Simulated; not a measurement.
# Al5Ni2Pt3: one candidate of a structure search, part 2 of 4

The task: take a trial cell of Al5Ni2Pt3 to zero force and stress.

DFT PBE, scalar-relativistic, plane waves, PAW. The steps go on from the part before.

**3. A loose first relaxation**

input.yaml

```yaml
crystal:
  lattice:
    - [3.08288655, 0.0, 0.0]
    - [0.0, 3.08288655, 0.0]
    - [0.0, 0.0, 15.41443274]
  atoms:
    - { symbol: Al, position: [0.0, 0.0, 0.7] }
    - { symbol: Al, position: [0.0, 0.0, 0.9] }
    - { symbol: Al, position: [0.0, 0.0, 0.1] }
    - { symbol: Al, position: [0.0, 0.0, 0.3] }
    - { symbol: Al, position: [0.0, 0.0, 0.5] }
    - { symbol: Ni, position: [0.5, 0.5, 0.4], spin: 2.0 }
    - { symbol: Ni, position: [0.5, 0.5, 0.6], spin: 2.0 }
    - { symbol: Pt, position: [0.5, 0.5, 0.8] }
    - { symbol: Pt, position: [0.5, 0.5, 0.0] }
    - { symbol: Pt, position: [0.5, 0.5, 0.2] }
basis:
  ecutwfc: 420
kpoints:
  mp_grid: { grid: [6, 6, 1] }
hamiltonian:
  xc: pbe
scf:
  occupations: { method: gaussian, width: 0.1 }
  lower_state_search: "off"
output:
  forces: true
  stress: true
  eigenvalues: true
  populations: true
magnetization:
  spin_polarized: true
relax:
  adjacent_minimum: "off"
  f_tol: 0.04
  max_steps: 70
  cell: { stress_tol: 0.4 }
```

The run is started by

```console
$ dft run input.yaml --threads 4 --pin off --max-ram 8192MiB --backend cpu --events-out ev --progress --plain --runs-dir out
```

What it wrote:

```text
Warning: RAYON_NUM_THREADS=4 ignored (pool sized by the plan → 4); use --threads N
Engine: dft, x86_64-unknown-linux-gnu
Pseudopotentials: kind: paw
Pseudopotential: Al, paw, valence charge 3, recommended cutoff 420 eV (normal), Al.paw
Pseudopotential: Ni, paw, valence charge 18, recommended cutoff 420 eV (normal), Ni.paw
Pseudopotential: Pt, paw, valence charge 18, recommended cutoff 420 eV (normal), Pt.paw
Functional definition: PBE
  parameter kappa = 0.804
  parameter beta = 0.06672455060314922
  exchange = pbe_x(kappa = kappa, mu = beta*pi^2/3)
  correlation = pbe_c(beta = beta)
Crystal: 10 atoms, lattice volume = 146.502 Å³
Basis set: ecut = 420 eV, 2883 PW (Γ), exchange–correlation on 48×48×216 points (8 copies of the dense FFT grid, shifted against one another)
Bands: 66, of which v1, the nominal top of the filled ones, is band 53 counted from 1 (52 counted from 0)
Symmetry: 16 space group operations
Space group: P4/mmm (ITA 123), of the structure as read, at distance tolerance 5.3e-5 Å
Magnetic group: BNS 123.339 (UNI 999), of the structure as read, at distance tolerance 5.3e-5 Å
k-points: 10 of 36
Non-local potential: Al, projectors of the file, l = 0: 2, l = 1: 2, l = 2: 1
Non-local potential: Ni, projectors of the file, l = 0: 3, l = 1: 2, l = 2: 3, l = 3: 1
Non-local potential: Pt, projectors of the file, l = 0: 3, l = 1: 2, l = 2: 2, l = 3: 1
PAW form: soft (Blöchl's): semilocal exchange-correlation on the pseudo side does not see the compensation charge
PAW one-centre angular grid: Al, 110 points (default); XC on 64 Gauss nodes
PAW one-centre angular grid: Ni, 590 points (default); XC on 64 Gauss nodes
PAW one-centre angular grid: Pt, 590 points (default); XC on 64 Gauss nodes
Initial density: superposition of atomic densities (chi_scale 0.1, normalization cell, long waves of neutral atoms (reshape's long-wave potential 5.21 eV rms, cloud 2.57 Å wide))
Starting moments: Σ|m| = 4 μB on 2 of 10 sites
Initial wavefunctions: pseudopotential atomic-orbital guess
Functional: x = pbe(κ = 0.804, μ = 0.2195149727645171), c = pbe(β = 0.06672455060314922)
SCF iter   1: F=—  HF=-51964.535589 eV  |F-HF|=—  |Δ(HF+E_count)|=         —  Δρ=2.34e-1 (↑7.52e-2 ↓2.34e-1)  dr2=3.57e2  dr2_m=1.37e1  M=0.650 μB ∫|m|=0.651 μB  β_m=0.30  ethr=3.10e-3  ⟨swp⟩=8.4  Hψ=5472  notcnv=0  defer=2
preconditioner: auto → Kerker (q_TF=auto, 2.581 Å⁻¹)  [metal: Δε(μ)=0.029 eV  Ē_g=8.403 eV  σ=0.100 eV  W_gap=0.16  n_scr=40 (ndim 8)  ℏωp=24.7 eV  f_vac=0.000  D(μ)=3.34/eV (n_scr^D=8)]
spin=Collinear: Kerker preconditioning applied to the charge; magnetization (m = ρ↑ − ρ↓) channel mixes plain (no charge-response kernel on spin).
SCF iter   2: F=—  HF=-51945.663430 eV  |F-HF|=—  |Δ(HF+E_count)|=    1.89e1  Δρ=9.62e-2 (↑9.62e-2 ↓8.32e-2)  dr2=4.08e1  dr2_m=9.83e0  M=0.354 μB ∫|m|=1.153 μB  β_m=0.30  ethr=3.10e-3  ⟨swp⟩=4.0  Hψ=3248  notcnv=0  defer=138
SCF iter   3: F=—  HF=-51943.545597 eV  |F-HF|=—  |Δ(HF+E_count)|=    2.12e0  Δρ=1.02e-1 (↑7.54e-2 ↓1.02e-1)  dr2=2.73e1  dr2_m=1.02e1  M=0.318 μB ∫|m|=1.139 μB  β_m=0.30  ethr=3.10e-3  ⟨swp⟩=2.5  Hψ=2648  notcnv=0  defer=121
SCF iter   4: F=—  HF=-51942.790667 eV  |F-HF|=—  |Δ(HF+E_count)|=   7.55e-1  Δρ=9.21e-2 (↑9.21e-2 ↓3.00e-2)  dr2=5.16e0  dr2_m=4.50e0  M=1.495 μB ∫|m|=2.123 μB  β_m=0.30  ethr=3.10e-3  ⟨swp⟩=2.6  Hψ=1838  notcnv=0  defer=114
SCF iter   5: F=—  HF=-51942.905805 eV  |F-HF|=—  |Δ(HF+E_count)|=   1.15e-1  Δρ=1.12e-1 (↑5.33e-2 ↓1.12e-1)  dr2=1.02e1  dr2_m=9.12e0  M=0.615 μB ∫|m|=1.272 μB  β_m=0.30  ethr=3.10e-3  ⟨swp⟩=2.2  Hψ=2645  notcnv=0  defer=108
SCF iter   6: F=—  HF=-51942.562701 eV  |F-HF|=—  |Δ(HF+E_count)|=   3.43e-1  Δρ=7.66e-2 (↑7.66e-2 ↓2.62e-2)  dr2=6.95e0  dr2_m=3.43e0  M=1.727 μB ∫|m|=2.421 μB  β_m=0.30  ethr=3.10e-3  ⟨swp⟩=2.3  Hψ=1846  notcnv=0  defer=108
SCF iter   7: F=—  HF=-51942.394087 eV  |F-HF|=—  |Δ(HF+E_count)|=   1.69e-1  Δρ=7.15e-2 (↑7.15e-2 ↓4.64e-2)  dr2=1.25e0  dr2_m=4.66e0  M=1.520 μB ∫|m|=2.176 μB  β_m=0.30  ethr=3.10e-3  ⟨swp⟩=1.2  Hψ=1540  notcnv=0  defer=101
SCF iter   8: F=—  HF=-51942.669943 eV  |F-HF|=—  |Δ(HF+E_count)|=   2.76e-1  Δρ=6.41e-2 (↑5.06e-2 ↓6.41e-2)  dr2=5.73e-1  dr2_m=4.41e0  M=1.142 μB ∫|m|=1.624 μB  β_m=0.30  ethr=1.19e-3  ⟨swp⟩=1.6  Hψ=1432  notcnv=0  defer=101
SCF iter   9: F=—  HF=-51942.978801 eV  |F-HF|=—  |Δ(HF+E_count)|=   3.09e-1  Δρ=6.20e-2 (↑3.58e-2 ↓6.20e-2)  dr2=1.69e0  dr2_m=3.20e0  M=0.869 μB ∫|m|=1.262 μB  β_m=0.30  ethr=5.46e-4  ⟨swp⟩=1.9  Hψ=1427  notcnv=0  defer=102
Mixer restart at iter 9: flushing history
spin-set hold released at iteration 9 (the charge has settled, or the pull on large starting moments outlasts its swing): the magnetisation degrees of freedom join the quasi-Newton model from the next iteration; the mixer history was flushed
SCF iter  10: F=—  HF=-51943.130369 eV  |F-HF|=—  |Δ(HF+E_count)|=   1.52e-1  Δρ=3.94e-2 (↑3.94e-2 ↓2.23e-2)  dr2=3.13e-1  dr2_m=1.27e0  M=1.109 μB ∫|m|=1.406 μB  β_m=0.45  ethr=5.46e-4  ⟨swp⟩=2.1  Hψ=1742  notcnv=0  defer=113
SCF iter  11: F=—  HF=-51943.424484 eV  |F-HF|=—  |Δ(HF+E_count)|=   2.94e-1  Δρ=5.81e-2 (↑1.10e-2 ↓5.81e-2)  dr2=5.12e0  dr2_m=1.56e0  M=0.407 μB ∫|m|=0.718 μB  β_m=0.24  ethr=2.98e-4  ⟨swp⟩=2.0  Hψ=2606  notcnv=0  defer=120  recentre
SCF iter  12: F=—  HF=-51943.237500 eV  |F-HF|=—  |Δ(HF+E_count)|=   1.87e-1  Δρ=2.48e-2 (↑2.48e-2 ↓2.30e-2)  dr2=4.01e-2  dr2_m=7.66e-1  M=0.802 μB ∫|m|=1.011 μB  β_m=0.52  ethr=2.98e-4  ⟨swp⟩=2.2  Hψ=2426  notcnv=0  defer=118
SCF iter  13: F=—  HF=-51943.374192 eV  |F-HF|=—  |Δ(HF+E_count)|=   1.37e-1  Δρ=6.26e-3 (↑6.26e-3 ↓1.14e-3)  dr2=6.59e-2  dr2_m=9.61e-3  M=0.441 μB ∫|m|=0.463 μB  β_m=0.80  ethr=3.82e-5  ⟨swp⟩=2.2  Hψ=2462  notcnv=0  defer=119
SCF iter  14: F=—  HF=-51943.378113 eV  |F-HF|=—  |Δ(HF+E_count)|=   3.92e-3  Δρ=3.05e-3 (↑3.05e-3 ↓2.53e-3)  dr2=5.91e-2  dr2_m=2.82e-4  M=0.268 μB ∫|m|=0.274 μB  β_m=0.90  ethr=3.82e-5  ⟨swp⟩=1.7  Hψ=1465  notcnv=0  defer=120
SCF iter  15: F=—  HF=-51943.376665 eV  |F-HF|=—  |Δ(HF+E_count)|=   1.45e-3  Δρ=7.85e-4 (↑7.85e-4 ↓5.61e-4)  dr2=2.27e-3  dr2_m=7.16e-5  M=0.152 μB ∫|m|=0.155 μB  β_m=0.86  ethr=3.82e-5  ⟨swp⟩=1.4  Hψ=1248  notcnv=0  defer=120
SCF iter  16: F=—  HF=-51943.376829 eV  |F-HF|=—  |Δ(HF+E_count)|=   1.65e-4  Δρ=8.82e-4 (↑6.11e-4 ↓8.82e-4)  dr2=4.16e-3  dr2_m=5.38e-5  M=0.108 μB ∫|m|=0.109 μB  β_m=0.86  ethr=2.16e-6  ⟨swp⟩=2.0  Hψ=1573  notcnv=0  defer=120
SCF iter  17: F=—  HF=-51943.376692 eV  |F-HF|=—  |Δ(HF+E_count)|=   1.38e-4  Δρ=4.46e-4 (↑1.23e-4 ↓4.46e-4)  dr2=2.50e-4  dr2_m=1.02e-4  M=0.107 μB ∫|m|=0.108 μB  β_m=0.70  ethr=2.16e-6  ⟨swp⟩=1.6  Hψ=1248  notcnv=0  defer=120
SCF iter  18: F=—  HF=-51943.376727 eV  |F-HF|=—  |Δ(HF+E_count)|=   3.52e-5  Δρ=3.06e-4 (↑3.06e-4 ↓1.37e-4)  dr2=1.43e-4  dr2_m=6.34e-5  M=0.089 μB ∫|m|=0.090 μB  β_m=0.85  ethr=2.38e-7  ⟨swp⟩=1.6  Hψ=1357  notcnv=0  defer=120
SCF iter  19: F=—  HF=-51943.376823 eV  |F-HF|=—  |Δ(HF+E_count)|=   9.66e-5  Δρ=3.54e-4 (↑3.54e-4 ↓1.23e-4)  dr2=5.95e-4  dr2_m=2.12e-5  M=0.056 μB ∫|m|=0.057 μB  β_m=0.68  ethr=1.36e-7  ⟨swp⟩=2.0  Hψ=1438  notcnv=0  defer=120  recentre
SCF iter  20: F=—  HF=-51943.376844 eV  |F-HF|=—  |Δ(HF+E_count)|=   2.07e-5  Δρ=1.33e-4 (↑1.33e-4 ↓8.45e-5)  dr2=1.12e-4  dr2_m=1.02e-6  M=0.013 μB ∫|m|=0.013 μB  β_m=0.77  ethr=1.36e-7  ⟨swp⟩=2.0  Hψ=1511  notcnv=0  defer=120
SCF iter  21: F=—  HF=-51943.376840 eV  |F-HF|=—  |Δ(HF+E_count)|=   3.73e-6  Δρ=4.51e-5 (↑4.51e-5 ↓3.30e-5)  dr2=1.60e-5  dr2_m=1.11e-7  M=0.005 μB ∫|m|=0.005 μB  β_m=0.89  ethr=1.07e-7  ⟨swp⟩=1.4  Hψ=1262  notcnv=0  defer=120
SCF iter  22: F=—  HF=-51943.376845 eV  |F-HF|=—  |Δ(HF+E_count)|=   5.13e-6  Δρ=4.95e-6 (↑4.95e-6 ↓4.61e-6)  dr2=2.11e-7  dr2_m=2.36e-9  M=0.001 μB ∫|m|=0.001 μB  β_m=0.81  ethr=1.53e-8  ⟨swp⟩=1.4  Hψ=1264  notcnv=0  defer=120
SCF iter  23: F=—  HF=-51943.376845 eV  |F-HF|=—  |Δ(HF+E_count)|=   1.08e-8  Δρ=3.57e-6 (↑3.57e-6 ↓3.06e-6)  dr2=1.04e-7  dr2_m=1.85e-10  M=-0.000 μB ∫|m|=0.000 μB  β_m=0.82  ethr=9.52e-11  ⟨swp⟩=11.3  Hψ=5908  notcnv=0
iter 24 did not close the SCF: its close was put off until two iterations running show no level that it waits for move by more than its bar (scf_convergence_deferred on its scf_iter line)
SCF iter  24: F=-51943.376845 eV  HF=-51943.376845 eV  |F-HF|=2.94e-9  |Δ(HF+E_count)|=   3.70e-9  Δρ=5.15e-7 (↑5.15e-7 ↓4.44e-7)  dr2=3.20e-9  dr2_m=9.25e-12  M=0.000 μB ∫|m|=0.000 μB  β_m=0.91  ethr=9.52e-11  ⟨swp⟩=2.9  Hψ=2602  notcnv=0
SCF iter  25: F=-51943.376845 eV  HF=-51943.376845 eV  |F-HF|=2.33e-9  |Δ(HF+E_count)|=  1.75e-10  Δρ=5.88e-7 (↑5.88e-7 ↓4.81e-7)  dr2=2.44e-9  dr2_m=4.54e-12  M=-0.000 μB ∫|m|=0.000 μB  ethr=3.05e-12  ⟨swp⟩=1.0  Hψ=2605  notcnv=0
WARN: the starting moments were not kept: the SCF closed with an absolute magnetisation of 2.0e-5 μB, where they sum to 4 μB in size (2 sites). That is at most 0.1 of that sum. Measured as dr2_m measures the in/out step, that magnetisation stands 2.6e-10 eV from none, at or under the dr2_threshold of 1.0e-7 eV: it is no larger than a step whose dr2_m would equal this threshold. The system may hold no moment; this SCF shows only that its start led to no more than that. To try another start: raise the starting moments (crystal.atoms[].spin, magnetization.per_species, magnetization.initial_magnetization, or on a non-collinear deck that types none of these the spinor_matrix: blocks that start its atoms; where the total moment is fixed, keep their sum and leave initial_magnetization as it is; typed ones take the place of any that the run laid by itself, positive ones on a crystal's lanthanoids without a Hubbard term where scf.initial_density.shell_occupations: [] is typed) or, if the notice of its spin-set hold's release reads "site moments contracting" or "site moments show no strong build", lengthen the hold (scf.mixing.spin_hold: { on: { confirm: 4 } }). Each may lead to a state that holds a moment. A second SCF, from the converged charge density, with the starting moments and any scf.initial_density.shell_occupations laid on it anew, would have followed, and was not run: the deck does not ask for one (magnetization.retry_lost_moments is false, the default). To let it run, set magnetization.retry_lost_moments: true and run the deck again, where that key's refused combinations let it; where memory then withholds it, that run's warning says so.
SCF 1 converged in 25 iterations: F = -51943.376845 eV  dr2 = 2.44e-9
relax step   1: F+E_penalty+E_count = -51943.37684548 eV  Δ(F+E_penalty+E_count) = +0.000e0 eV  max|allowed force component| = 9.779e-1 eV/Å  Δτ_max = 0.0000 Å  P = -7.328 GPa  Ω = 146.502 Å³  (25 SCF iters, dr2 threshold 1.00e-7 eV, accepted)
[... from here on, the SCF cycles and remarks between the steps are left out ...]
relax step   2: F+E_penalty+E_count = -51943.92380228 eV  Δ(F+E_penalty+E_count) = -5.470e-1 eV  max|allowed force component| = 4.504e-1 eV/Å  Δτ_max = 0.1960 Å  P = +0.679 GPa  Ω = 137.409 Å³  energy of the carried Pulay correction = +3.479e-3 eV  (16 SCF iters, dr2 threshold 1.00e-6 eV, accepted)
relax step   3: F+E_penalty+E_count = -51943.97263590 eV  Δ(F+E_penalty+E_count) = -4.883e-2 eV  max|allowed force component| = 1.670e-1 eV/Å  Δτ_max = 0.1272 Å  P = +0.253 GPa  Ω = 137.180 Å³  energy of the carried Pulay correction = +3.570e-3 eV  (16 SCF iters, dr2 threshold 1.00e-6 eV, accepted)
relax step   4: F+E_penalty+E_count = -51944.01300944 eV  Δ(F+E_penalty+E_count) = -4.037e-2 eV  max|allowed force component| = 1.768e-1 eV/Å  Δτ_max = 0.0105 Å  P = -0.409 GPa  Ω = 137.616 Å³  energy of the carried Pulay correction = +3.397e-3 eV  (13 SCF iters, dr2 threshold 1.00e-6 eV, accepted)
relax step   5: F+E_penalty+E_count = -51944.05277456 eV  Δ(F+E_penalty+E_count) = -3.977e-2 eV  max|allowed force component| = 1.087e-1 eV/Å  Δτ_max = 0.0084 Å  P = -0.176 GPa  Ω = 137.360 Å³  energy of the carried Pulay correction = +3.498e-3 eV  (14 SCF iters, dr2 threshold 1.00e-6 eV, accepted)
relax step   6: F+E_penalty+E_count = -51944.05582508 eV  Δ(F+E_penalty+E_count) = -3.051e-3 eV  max|allowed force component| = 4.278e-2 eV/Å  Δτ_max = 0.0200 Å  P = +0.093 GPa  Ω = 137.178 Å³  energy of the carried Pulay correction = +3.570e-3 eV  (13 SCF iters, dr2 threshold 1.00e-6 eV, accepted)
relax step   7: F+E_penalty+E_count = -51944.06211915 eV  Δ(F+E_penalty+E_count) = -6.294e-3 eV  max|allowed force component| = 1.717e-2 eV/Å  Δτ_max = 0.0023 Å  P = -0.024 GPa  Ω = 137.278 Å³  energy of the carried Pulay correction = +3.531e-3 eV  (12 SCF iters, dr2 threshold 1.00e-6 eV, accepted)
relax step   8: F+E_penalty+E_count = -51944.05909996 eV  Δ(F+E_penalty+E_count) = +3.019e-3 eV  max|allowed force component| = 1.720e-2 eV/Å  Δτ_max = 0.0000 Å  P = -0.026 GPa  Ω = 137.278 Å³  stress off target by 1.07e-1 GPa  SCF on the basis re-selected at this cell (its energy is not comparable with the rows above)  (7 SCF iters)
basis re-selected at this cell: Δ(F+E_penalty+E_count) = +3.019e-3 eV, ΔP = -0.002 GPa vs the last step (what re-selecting the basis moved, of the pressure what is left beyond the Pulay correction that the steps carried, after the strain that the cell walked since its last selection, with what the two solves' SCF thresholds leave and, on support functions, any second-order correction that the steps lacked; it is no measure of the basis error at this ecutwfc). The dense FFT grid was sized anew with the basis: this SCF ran on 20×20×108 points, the steps before it on 24×24×108, so part of this shift can come from that change (see relax.cell in the input reference). This SCF's stress stands 1.07e-1 GPa from its target on what of the cell is left free (relax.cell.stress_tol is 4.00e-1 GPa) and its largest allowed force component is 1.72e-2 eV/Å (relax.f_tol is 4.00e-2 eV/Å): within both
SCF converged after 7 iterations
Magnetization: -0.0000 μB (52.5000 up, 52.5000 down)
Absolute magnetization: 0.0000 μB (∫|ρ↑−ρ↓|, with the PAW one-centre terms)
Spin contamination: 0.0000 ħ² per cell (⟨S²⟩ above its minimum at these occupations)
Per-site moments (μB) at R_I (Å): [(-4.555194183183654e-7, 1.0375520667629825), (-1.4017642697129576e-7, 1.1049639662181838), (-1.401764269595533e-7, 1.1049639662181838), (-4.555194183284378e-7, 1.0375520667629834), (-8.913285626114597e-7, 1.042636299722518), (-6.779234488050522e-6, 1.0375520667629834), (-6.779234487914516e-6, 1.0375520667629825), (-8.143476153578643e-7, 1.1042888673950457), (-3.3971993586472423e-9, 1.1094480208644317), (-8.14347615210167e-7, 1.1042888673950453)]
Free energy (F): -51944.059100 eV
Harris-Foulkes:  -51944.059100 eV  (|F-HF|=4.87e-9)
Internal energy: -51944.029954 eV  (E = F + TS)
E sigma→0 (E₀):  -51944.044527 eV
Entropy (-TS):   -0.029146 eV (-2.915 meV/atom)
Fermi energy:    15.842686 eV
--- Per-component energies (eV) ---
  E_band       = -1324.534929
  E_kinetic    = 2614.430830
  E_local      = -15932.561278  (includes V_loc(G=0)·N_el)
  E_nonlocal   = 1922.180019
  E_hartree    = 6652.433365
  E_xc         = -1162.191443
  E_vxc        = -1283.564453  (∫ρ·V_xc dr)
  E_paw        = -33966.083733  (= ΣΔE_a)
  E_vpaw       = -1949.881431  (= ΣTr[D̂ρ^β])
  E_aug_tail   = 0.001635  (compensation charges beyond the density's cutoff)
  E_ewald      = -12072.239351
  E_smearing   = -0.029146  (= −TS)
  E_closure    = 0.000000  (closes the sum)
  Σ components = -51944.059100   (vs F -51944.059100, Δ=0.00e0)
--- Forces (eV/Å), atoms counted from 1 ---
  atom   1  Al     0.00000000    -0.00000000    -0.01719868
  atom   2  Al     0.00000000    -0.00000000    -0.01005571
  atom   3  Al    -0.00000000     0.00000000     0.01005571
  atom   4  Al    -0.00000000     0.00000000     0.01719868
  atom   5  Al    -0.00000000     0.00000000     0.00000000
  atom   6  Ni    -0.00000000     0.00000000     0.00390059
  atom   7  Ni     0.00000000    -0.00000000    -0.00390059
  atom   8  Pt    -0.00000000     0.00000000     0.01314098
  atom   9  Pt     0.00000000    -0.00000000     0.00000000
  atom  10  Pt     0.00000000    -0.00000000    -0.01314098
  max |Σ_I F_I| component: 6.94e-18 eV/Å
--- Stress (GPa, compression-positive) ---
        0.014743       0.000000       0.000000
        0.000000       0.014743       0.000000
        0.000000       0.000000      -0.107053
  P = ⅓ Tr σ = -0.0259 GPa (-0.259 kbar)
--- Band table (eV; the first three rows and the last of 20) ---
  k-point 0 ↑: bands = ["-87.4115", "-87.4107", "-83.1241", "-83.1170", "-83.1169", "-47.8425", "-47.8425", "-47.8416", "-47.8416", "-47.7795", "-47.7672", "-37.3655", "-37.3605", "-37.3435", "-37.3372", "-37.3372", "-37.3203", "-37.3203", "-37.3202", "-37.3202", "4.3250", "4.9550", "5.2536", "6.7648", "7.0866", "9.2828", "9.3061", "10.0468", "10.0648", "10.1638", "10.2787", "11.1147", "12.3054", "12.3054", "12.4584", "12.5557", "12.5557", "12.8163", "12.8659", "12.8659", "13.0632", "13.6288", "13.6594", "13.6873", "13.8279", "13.8279", "13.9478", "14.2015", "14.2015", "14.2885", "14.3384", "14.9130", "16.0406", "16.3493", "19.4856", "20.8953", "20.8953", "21.8841", "21.8841", "21.9089", "21.9089", "22.3463", "23.0123", "23.6920", "23.7811", "23.8156"]
[... 3 lines left out ...]
--- Relaxed structure (7 steps of the walk, 7 accepted, 1 SCFs on fresh bases) ---
  F+E_penalty+E_count = -51944.05909996 eV   max|allowed force component| = 1.720e-2 eV/Å   (the final SCF, on the basis selected at the relaxed cell)
  cell:  # Å, volume = 137.2781 Å³
    - [2.947122396431624, -2.2525813284645536e-33, -1.4360230291223858e-33]
    - [-1.802065062771643e-33, 2.947122396431624, -1.1289304079765712e-33]
    - [-5.772209662154484e-33, -5.64465203622093e-33, 15.805375488633635]
  atoms:
    - { symbol: Al, position: [1.0077490369491653e-32, 1.6823418801850036e-34, 0.6796150603386636] }
    - { symbol: Al, position: [7.922216027399691e-33, 2.8536852258316593e-34, 0.8924225523161641] }
    - { symbol: Al, position: [8.176006447097435e-33, 5.625864477195404e-34, 0.10757744768383594] }
    - { symbol: Al, position: [9.741707901433671e-33, 1.2138045419263443e-34, 0.3203849396613363] }
    - { symbol: Al, position: [-2.5727969981056986e-32, 2.829282239464019e-34, 0.49999999999999994] }
    - { symbol: Ni, position: [0.5, 0.5, 0.40949984537905926] }
    - { symbol: Ni, position: [0.5, 0.5, 0.5905001546209407] }
    - { symbol: Pt, position: [0.5, 0.5, 0.785936366263259] }
    - { symbol: Pt, position: [0.5, 0.5, 1.0093333590404295e-19] }
    - { symbol: Pt, position: [0.5, 0.5, 0.21406363373674087] }
--- Löwdin populations: 10 sites ---
  site symbol       q [e]    m [muB]
     0     Al      3.2275    -0.0000
     1     Al      3.1314    -0.0000
     2     Al      3.1314    -0.0000
     3     Al      3.2275    -0.0000
     4     Al      3.3043    -0.0000
     5     Ni     17.5180    -0.0000
     6     Ni     17.5180    -0.0000
     7     Pt     17.7224    -0.0000
     8     Pt     17.7312    -0.0000
     9     Pt     17.7224    -0.0000
  spilling = 0.007294 (of n_electrons = 105.000000)
```

It took 32 s on 4 threads of Intel Xeon 6975P-C (Granite Rapids), shared host; peak memory 0.72 GiB.

The steps of the relaxation:

| step | energy from step 1 (eV/cell) | largest force component (eV/Å) | pressure (GPa) | volume (Å³) |
| --- | --- | --- | --- | --- |
| 1 | 0.0000 | 0.9779 | -7.33 | 146.50 |
| 2 | -0.5470 | 0.4504 | 0.68 | 137.41 |
| 3 | -0.5958 | 0.1670 | 0.25 | 137.18 |
| 4 | -0.6362 | 0.1768 | -0.41 | 137.62 |
| 5 | -0.6759 | 0.1087 | -0.18 | 137.36 |
| 6 | -0.6790 | 0.0428 | 0.09 | 137.18 |
| 7 | -0.6853 | 0.0172 | -0.02 | 137.28 |
| 8 | -0.6823 | 0.0172 | -0.03 | 137.28 |

Step 1 is the start. Step 8 repeats the geometry before it on a plane-wave basis chosen anew for that cell, so its energy need not be comparable with the rows above.

|  | before | after | change |
| --- | --- | --- | --- |
| a (Å) | 3.083 | 2.947 | -4.4 % |
| b (Å) | 3.083 | 2.947 | -4.4 % |
| c (Å) | 15.414 | 15.805 | +2.5 % |
| volume (Å³/atom) | 14.65 | 13.73 | -6.3 % |
| shortest distance (Å) | 2.670 | 2.515 | -5.8 % |
| space group (0.01 Å) | P4/mmm | P4/mmm | same |

The run keeps the 16 symmetry operations of the start, so it could not have lowered the symmetry.

Per atom:

| atom | Löwdin electrons |
| --- | --- |
| Al1 | 3.23 |
| Al2 | 3.13 |
| Al3 | 3.13 |
| Al4 | 3.23 |
| Al5 | 3.30 |
| Ni6 | 17.52 |
| Ni7 | 17.52 |
| Pt8 | 17.72 |
| Pt9 | 17.73 |
| Pt10 | 17.72 |

The Löwdin counts miss 0.77 of the 105 electrons, which the atomic orbitals do not span, so they are no charges.

(Part 2 of 4 ends here.)
